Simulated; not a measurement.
# SrMnO3 (Pm-3m): seeking the equilibrium cell, part 2 of 2

Aim: the volume at which the pressure of SrMnO3 (Pm-3m) vanishes.

DFT PBE, scalar-relativistic, plane waves, PAW. Earlier steps stand in the parts before.

**4. A new volume, run 3**

The input, input.yaml:

```yaml
crystal:
  lattice:
    - [3.8348058584, 0.0, 0.0]
    - [0.0, 3.8348058584, 0.0]
    - [0.0, 0.0, 3.8348058584]
  atoms:
    - { symbol: Sr, position: [0.5, 0.5, 0.5] }
    - { symbol: Mn, position: [0.0, 0.0, 0.0], spin: 2.61 }
    - { symbol: O, position: [0.5, 0.0, 0.0] }
    - { symbol: O, position: [0.0, 0.5, 0.0] }
    - { symbol: O, position: [0.0, 0.0, 0.5] }
basis:
  ecutwfc: 420
  ecutrho_ratio: 4
kpoints:
  mp_grid: { grid: [8, 8, 8] }
hamiltonian:
  xc: pbe
scf:
  occupations: { method: gaussian, width: 0.05 }
output:
  forces: true
  stress: true
  eigenvalues: true
  populations: true
magnetization:
  spin_polarized: true
```

On the command line:

```console
dft run input.yaml --threads 2 --pin off --max-ram 5120MiB --backend cpu --events-out ev --progress --plain --runs-dir out
```

Log:

```text
Warning: RAYON_NUM_THREADS=2 ignored (pool sized by the plan → 2); use --threads N
Engine: dft, aarch64-unknown-linux-gnu
Pseudopotentials: kind: paw
Pseudopotential: Sr, paw, valence charge 10, recommended cutoff 420 eV (normal), Sr.paw
Pseudopotential: Mn, paw, valence charge 15, recommended cutoff 420 eV (normal), Mn.paw
Pseudopotential: O, paw, valence charge 6, recommended cutoff 420 eV (normal), O.paw
Functional definition: PBE
  parameter kappa = 0.804
  parameter beta = 0.06672455060314922
  exchange = pbe_x(kappa = kappa, mu = beta*pi^2/3)
  correlation = pbe_c(beta = beta)
Crystal: 5 atoms, lattice volume = 56.394 Å³
Basis set: ecut = 420 eV, 1141 PW (Γ), exchange–correlation on 54×54×54 points (8 copies of the dense FFT grid, shifted against one another)
Bands: 28, of which v1, the nominal top of the filled ones, is band 22 counted from 1 (21 counted from 0)
Symmetry: 48 space group operations
Space group: Pm-3m (ITA 221), of the structure as read, at distance tolerance 3.8e-5 Å
Magnetic group: BNS 221.92 (UNI 1594), of the structure as read, at distance tolerance 3.8e-5 Å
k-points: 35 of 512
Non-local potential: Sr, projectors of the file, l = 0: 3, l = 1: 2, l = 2: 2
Non-local potential: Mn, projectors of the file, l = 0: 3, l = 1: 2, l = 2: 3, l = 3: 1
Non-local potential: O, projectors of the file, l = 0: 2, l = 1: 2, l = 2: 1
PAW form: soft (Blöchl's): semilocal exchange-correlation on the pseudo side does not see the compensation charge
PAW one-centre angular grid: Sr, 110 points (default); XC on 64 Gauss nodes
PAW one-centre angular grid: Mn, 590 points (default); XC on 64 Gauss nodes
PAW one-centre angular grid: O, 110 points (default); XC on 64 Gauss nodes
Initial density: superposition of atomic densities (chi_scale 0.1, normalization cell, long waves kept (reshape's long-wave potential 0.00 eV rms))
Starting moments: Σ|m| = 2.61 μB on 1 of 5 sites
Initial wavefunctions: pseudopotential atomic-orbital guess
Functional: x = pbe(κ = 0.804, μ = 0.2195149727645171), c = pbe(β = 0.06672455060314922)
SCF iter   1: F=—  HF=-9149.407492 eV  |F-HF|=—  |Δ(HF+E_count)|=         —  Δρ=5.47e-2 (↑5.47e-2 ↓3.81e-2)  dr2=1.55e0  dr2_m=6.45e-1  M=3.000 μB ∫|m|=3.157 μB  β_m=0.30  ethr=3.10e-3  ⟨swp⟩=7.3  Hψ=9346  notcnv=0
Mixer restart at iter 1: flushing history
preconditioner: auto → Kerker (q_TF=auto, 2.608 Å⁻¹)  [metal: Δε(μ)=0.011 eV  Ē_g=12.415 eV  σ=0.050 eV  W_gap=0.13  n_scr=18 (ndim 8)  ℏωp=28.4 eV  f_vac=0.000  D(μ)=2.06/eV (n_scr^D=18)]
spin=Collinear: Kerker preconditioning applied to the charge; magnetization (m = ρ↑ − ρ↓) channel mixes plain (no charge-response kernel on spin).
SCF iter   2: F=—  HF=-9149.182630 eV  |F-HF|=—  |Δ(HF+E_count)|=   2.25e-1  Δρ=3.87e-2 (↑3.87e-2 ↓2.64e-2)  dr2=8.66e-1  dr2_m=3.19e-1  M=3.000 μB ∫|m|=3.159 μB  β_m=0.65  ethr=3.10e-3  ⟨swp⟩=2.1  Hψ=2837  notcnv=0  defer=126
SCF iter   3: F=—  HF=-9149.094670 eV  |F-HF|=—  |Δ(HF+E_count)|=   8.80e-2  Δρ=7.14e-3 (↑4.89e-3 ↓7.14e-3)  dr2=8.00e-2  dr2_m=3.29e-3  M=3.000 μB ∫|m|=3.156 μB  β_m=0.71  ethr=2.01e-3  ⟨swp⟩=2.5  Hψ=3579  notcnv=0  defer=135
SCF iter   4: F=—  HF=-9149.108590 eV  |F-HF|=—  |Δ(HF+E_count)|=   1.39e-2  Δρ=4.98e-3 (↑4.98e-3 ↓2.78e-3)  dr2=1.72e-2  dr2_m=3.45e-3  M=3.000 μB ∫|m|=3.144 μB  β_m=0.85  ethr=1.86e-4  ⟨swp⟩=3.1  Hψ=4193  notcnv=0  defer=132
SCF iter   5: F=—  HF=-9149.110200 eV  |F-HF|=—  |Δ(HF+E_count)|=   1.61e-3  Δρ=2.38e-3 (↑2.38e-3 ↓1.83e-3)  dr2=7.49e-3  dr2_m=8.62e-5  M=3.002 μB ∫|m|=3.143 μB  β_m=0.72  ethr=4.01e-5  ⟨swp⟩=2.0  Hψ=3750  notcnv=0  defer=132
SCF iter   6: F=—  HF=-9149.108343 eV  |F-HF|=—  |Δ(HF+E_count)|=   1.86e-3  Δρ=3.77e-4 (↑3.51e-4 ↓3.77e-4)  dr2=1.93e-4  dr2_m=5.86e-6  M=3.000 μB ∫|m|=3.137 μB  β_m=0.86  ethr=1.74e-5  ⟨swp⟩=2.0  Hψ=3639  notcnv=0  defer=132
SCF iter   7: F=—  HF=-9149.108565 eV  |F-HF|=—  |Δ(HF+E_count)|=   2.22e-4  Δρ=2.58e-4 (↑2.43e-4 ↓2.58e-4)  dr2=1.21e-4  dr2_m=7.95e-7  M=3.000 μB ∫|m|=3.136 μB  β_m=0.93  ethr=4.49e-7  ⟨swp⟩=2.1  Hψ=2841  notcnv=0  defer=132
SCF iter   8: F=—  HF=-9149.108580 eV  |F-HF|=—  |Δ(HF+E_count)|=   1.53e-5  Δρ=4.06e-5 (↑4.06e-5 ↓3.09e-5)  dr2=1.98e-6  dr2_m=2.33e-8  M=3.000 μB ∫|m|=3.137 μB  β_m=0.97  ethr=2.82e-7  ⟨swp⟩=2.4  Hψ=3050  notcnv=0  defer=132
SCF iter   9: F=—  HF=-9149.107885 eV  |F-HF|=—  |Δ(HF+E_count)|=   6.95e-4  Δρ=5.00e-5 (↑5.00e-5 ↓3.25e-5)  dr2=2.64e-6  dr2_m=8.00e-8  M=3.000 μB ∫|m|=3.137 μB  β_m=0.97  ethr=4.61e-9  ⟨swp⟩=2.0  Hψ=3472  notcnv=0  defer=132
SCF iter  10: F=—  HF=-9149.107885 eV  |F-HF|=—  |Δ(HF+E_count)|=   6.00e-8  Δρ=9.62e-6 (↑7.26e-6 ↓9.62e-6)  dr2=1.19e-7  dr2_m=3.15e-9  M=3.000 μB ∫|m|=3.137 μB  β_m=0.92  ethr=4.61e-9  ⟨swp⟩=2.4  Hψ=3425  notcnv=0  defer=132
SCF iter  11: F=—  HF=-9149.107885 eV  |F-HF|=—  |Δ(HF+E_count)|=   1.31e-8  Δρ=4.27e-6 (↑3.53e-6 ↓4.27e-6)  dr2=2.97e-8  dr2_m=2.27e-10  M=3.000 μB ∫|m|=3.137 μB  β_m=0.96  ethr=2.77e-10  ⟨swp⟩=1.0  Hψ=1976  notcnv=0  defer=132
SCF iter  12: F=-9149.107885 eV  HF=-9149.107885 eV  |F-HF|=3.31e-10  |Δ(HF+E_count)|=  6.53e-10  Δρ=5.09e-7 (↑4.44e-7 ↓5.09e-7)  dr2=4.64e-10  dr2_m=3.78e-12  M=3.000 μB ∫|m|=3.137 μB  ethr=6.90e-11  ⟨swp⟩=8.1  Hψ=7351  notcnv=0
SCF 1 converged in 12 iterations: F = -9149.107885 eV  dr2 = 4.64e-10
SCF converged after 12 iterations
Magnetization: 3.0004 μB (23.0002 up, 19.9998 down)
Absolute magnetization: 3.1514 μB (∫|ρ↑−ρ↓|, with the PAW one-centre terms)
Spin contamination: 0.0443 ħ² per cell (⟨S²⟩ above its minimum at these occupations)
Per-site moments (μB) at R_I (Å): [(0.008949881507437583, 1.1185421061410226), (2.3637188640224704, 0.7909287082950001), (0.08171850836526283, 0.7909287082950001), (0.08171850836526276, 0.7909287082950001), (0.0817185083652626, 0.7909287082950001)]
Free energy (F): -9149.107885 eV
Harris-Foulkes:  -9149.107885 eV  (|F-HF|=3.31e-10)
Internal energy: -9149.106093 eV  (E = F + TS)
E sigma→0 (E₀):  -9149.106989 eV
Entropy (-TS):   -0.001792 eV (-0.358 meV/atom)
Fermi energy:    10.638138 eV
--- Per-component energies (eV) ---
  E_band       = -307.789129
  E_kinetic    = 1073.101936
  E_local      = -3757.505396  (includes V_loc(G=0)·N_el)
  E_nonlocal   = 583.591566
  E_hartree    = 1411.121461
  E_xc         = -510.117965
  E_vxc        = -592.462923  (∫ρ·V_xc dr)
  E_paw        = -4463.801465  (= ΣΔE_a)
  E_vpaw       = -436.763900  (= ΣTr[D̂ρ^β])
  E_aug_tail   = 0.007292  (compensation charges beyond the density's cutoff)
  E_ewald      = -3485.503525
  E_smearing   = -0.001792  (= −TS)
  E_closure    = -0.000000  (closes the sum)
  Σ components = -9149.107885   (vs F -9149.107885, Δ=0.00e0)
--- Forces (eV/Å), atoms counted from 1 ---
  atom   1  Sr     0.00000000     0.00000000     0.00000000
  atom   2  Mn    -0.00000000     0.00000000    -0.00000000
  atom   3  O     -0.00000000    -0.00000000     0.00000000
  atom   4  O      0.00000000    -0.00000000     0.00000000
  atom   5  O      0.00000000     0.00000000     0.00000000
  max |Σ_I F_I| component: 2.92e-29 eV/Å
--- Stress (GPa, compression-positive) ---
       -0.002248       0.000000       0.000000
       -0.000000      -0.002248       0.000000
        0.000000       0.000000      -0.002248
  P = ⅓ Tr σ = -0.0022 GPa (-0.022 kbar)
--- Band table (eV; the first three rows and the last of 70) ---
  k-point 0 ↑: bands = ["-70.7583", "-39.4453", "-39.4453", "-39.4453", "-21.9073", "-7.6564", "-6.2386", "-6.2386", "-3.9256", "-3.9256", "-3.9256", "6.6341", "6.6341", "6.6341", "8.1717", "8.1717", "8.1717", "9.0862", "9.0862", "9.0862", "9.8663", "9.8663", "9.8663", "10.3012", "10.3012", "16.1253", "16.1253", "17.1879"]
  k-point 1 ↑: bands = ["-70.7583", "-39.4459", "-39.4452", "-39.4452", "-21.9026", "-7.6499", "-6.2898", "-6.2323", "-3.9153", "-3.9153", "-3.8256", "6.3241", "6.6198", "6.6198", "7.8791", "7.8791", "8.1769", "8.9483", "9.1366", "9.2871", "9.2871", "9.9298", "9.9298", "10.3032", "11.1280", "16.3935", "16.4076", "17.5584"]
  k-point 2 ↑: bands = ["-70.7583", "-39.4475", "-39.4451", "-39.4451", "-21.8914", "-7.6570", "-6.3594", "-6.2168", "-3.8904", "-3.8904", "-3.6128", "5.6591", "6.5956", "6.5956", "7.4100", "7.4100", "8.1894", "8.4144", "8.6443", "9.4040", "9.4040", "10.2089", "10.2089", "10.3066", "12.0202", "17.0864", "17.1050", "18.5498"]
  k-point 34 ↓: bands = ["-67.7361", "-36.5091", "-36.5091", "-36.5091", "-21.8178", "-6.1488", "-6.1488", "-6.1488", "-4.2248", "-4.2248", "-4.2248", "4.4266", "5.6870", "5.6870", "6.7496", "6.7496", "6.7496", "10.5646", "10.5646", "10.5646", "13.3115", "13.3115", "13.3115", "16.0584", "16.0584", "17.8144", "17.8144", "17.8144"]
--- Löwdin populations: 5 sites ---
  site symbol       q [e]    m [muB]
     0     Sr      8.2813     0.0139
     1     Mn     13.7068     2.5857
     2      O      6.8893     0.1244
     3      O      6.8893     0.1244
     4      O      6.8893     0.1244
  spilling = 0.007999 (of n_electrons = 43.000000)
```

Run time: 6 s. Hardware: 2 threads of Arm Neoverse V1, shared host; peak memory 0.4 GiB.

Result: volume 11.279 Å³/atom, pressure 0.00 GPa, no gap, moments in the atoms' spheres Mn 2.36; O 0.08 μB.

**5. The runs together**

| run | functional | volume (Å³/atom) | pressure (GPa) | energy from the first of its functional (meV/atom) | k mesh |
| --- | --- | --- | --- | --- | --- |
| 1 | PBE | 11.028 | 3.97 | 0.0 | 8×8×8 |
| 2 | PBE | 11.320 | -0.61 | -3.0 | 8×8×8 |
| 3 | PBE | 11.279 | 0.00 | -3.1 | 8×8×8 |

**6. Summary of results**

The summary covers parts 1 to 2. Changes of volume or cell count from the first structure of part 1.

```
              quantity                                                                      value
                volume                                                             11.279 Å³/atom
              pressure                                                                   0.00 GPa
     conventional cell  a = 3.835 Å, b = 3.835 Å, c = 3.835 Å, α = 90.00°, β = 90.00°, γ = 90.00°
       gap on the mesh                                                               none (metal)
moments in the spheres                                                         Mn 2.36; O 0.08 μB
```

The volume went from 11.03 to 11.28 Å³/atom (+2.3 %), where 0.00 GPa is left. Only the order of the starting moments is followed; others weren't tried in this session.
